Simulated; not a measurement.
# TiSiMo4: one candidate of a structure search

Where does this trial cell of TiSiMo4 go when cell and atoms are let free?

Method: DFT PBE, scalar-relativistic, plane waves, PAW.

### Step 1. The structure to begin with

Symmetry: P4/mmm, No. 123, tetragonal system. Conventional cell: a = 3.627 Å, b = 3.627 Å, c = 6.240 Å, α = 90.00°, β = 90.00°, γ = 90.00°. Ti (site symmetry 4/mmm) is surrounded by 8 Mo at 2.90 Å. Si (site symmetry 4/mmm) has 6 Mo at 1.76 to 1.81 Å as nearest neighbours. Mo (site symmetry 4mm) has 1 Si at 1.76 Å as nearest neighbours. Mo (site symmetry mmm) has 2 Si at 1.81 Å as nearest neighbours.

Coordinates:

```
CELL_PARAMETERS angstrom
3.62732 0.00000 0.00000
0.00000 3.62732 0.00000
0.00000 0.00000 6.24010
ATOMIC_POSITIONS crystal
Ti 0.00000 0.00000 0.00000
Si 0.50000 0.50000 0.50000
Mo 0.50000 0.50000 0.78163
Mo 0.50000 0.50000 0.21837
Mo 0.50000 0.00000 0.50000
Mo 0.00000 0.50000 0.50000
```

The cell is invented: species swapped into a database cell of RbAlF4 (P4/mmm, No. 123), with Ti on the Rb sites, Si on the Al sites and Mo on the F sites. Lengths come from tabulated atomic sizes and are only a guess.

### Step 2. A first look at the guess

Input file input.yaml:

```yaml
crystal:
  lattice:
    - [3.62731517, 0.0, 0.0]
    - [0.0, 3.62731517, 0.0]
    - [0.0, 0.0, 6.24010213]
  atoms:
    - { symbol: Ti, position: [0.0, 0.0, 0.0] }
    - { symbol: Si, position: [0.5, 0.5, 0.5] }
    - { symbol: Mo, position: [0.5, 0.5, 0.78163171] }
    - { symbol: Mo, position: [0.5, 0.5, 0.21836829] }
    - { symbol: Mo, position: [0.5, 0.0, 0.5] }
    - { symbol: Mo, position: [0.0, 0.5, 0.5] }
basis:
  ecutwfc: 420
kpoints:
  mp_grid: { grid: [6, 6, 4] }
hamiltonian:
  xc: pbe
scf:
  occupations: { method: gaussian, width: 0.1 }
  lower_state_search: "off"
output:
  forces: true
  stress: true
  eigenvalues: true
```

Launch:

```console
$ dft run input.yaml --threads 1 --pin off --max-ram 2560MiB --backend cpu --events-out ev --progress --plain --runs-dir out
```

Output (excerpt; [...] marks lines left out):

```text
Warning: RAYON_NUM_THREADS=1 ignored (pool sized by the plan → 1); use --threads N
[...]
Pseudopotentials: kind: paw
Pseudopotential: Ti, paw, valence charge 12, recommended cutoff 420 eV (normal), Ti.paw
Pseudopotential: Si, paw, valence charge 4, recommended cutoff 420 eV (normal), Si.paw
Pseudopotential: Mo, paw, valence charge 14, recommended cutoff 420 eV (normal), Mo.paw
Functional definition: PBE
[...]
Crystal: 6 atoms, lattice volume = 82.104 Å³
Basis set: ecut = 420 eV, 1573 PW (Γ), exchange–correlation on 50×50×90 points (8 copies of the dense FFT grid, shifted against one another)
Bands: 44, of which v1, the nominal top of the filled ones, is band 36 counted from 1 (35 counted from 0)
Symmetry: 16 space group operations
[...]
SCF converged after 8 iterations
Free energy (F): -22926.115325 eV
[...]
E sigma→0 (E₀):  -22926.100773 eV
Entropy (-TS):   -0.029104 eV (-4.851 meV/atom)
Fermi energy:    20.456667 eV
[...]
--- Forces (eV/Å), atoms counted from 1 ---
  atom   1  Ti    -0.00000000    -0.00000000     0.00000000
  atom   2  Si     0.00000000     0.00000000     0.00000000
  atom   3  Mo     0.00000000     0.00000000    27.79562274
  atom   4  Mo     0.00000000     0.00000000   -27.79562274
  atom   5  Mo    -0.00000000     0.00000000     0.00000000
  atom   6  Mo     0.00000000     0.00000000     0.00000000
[...]
--- Stress (GPa, compression-positive) ---
      157.170124       0.000000       0.000000
        0.000000     157.170124       0.000000
        0.000000       0.000000     180.043966
  P = ⅓ Tr σ = 164.7947 GPa (1647.947 kbar)
--- Band table (eV; the first three rows and the last of 30) ---
[...]
```

It took 6.6 s on 1 thread of Arm Neoverse V2, shared host; peak memory 0.39 GiB.

From the probe: pressure 164.8 GPa, largest force 27.80 eV/Å, gap on this mesh none (metal). A guess like this is first relaxed loosely on the coarse mesh.

(Part 1 of 3 ends here.)
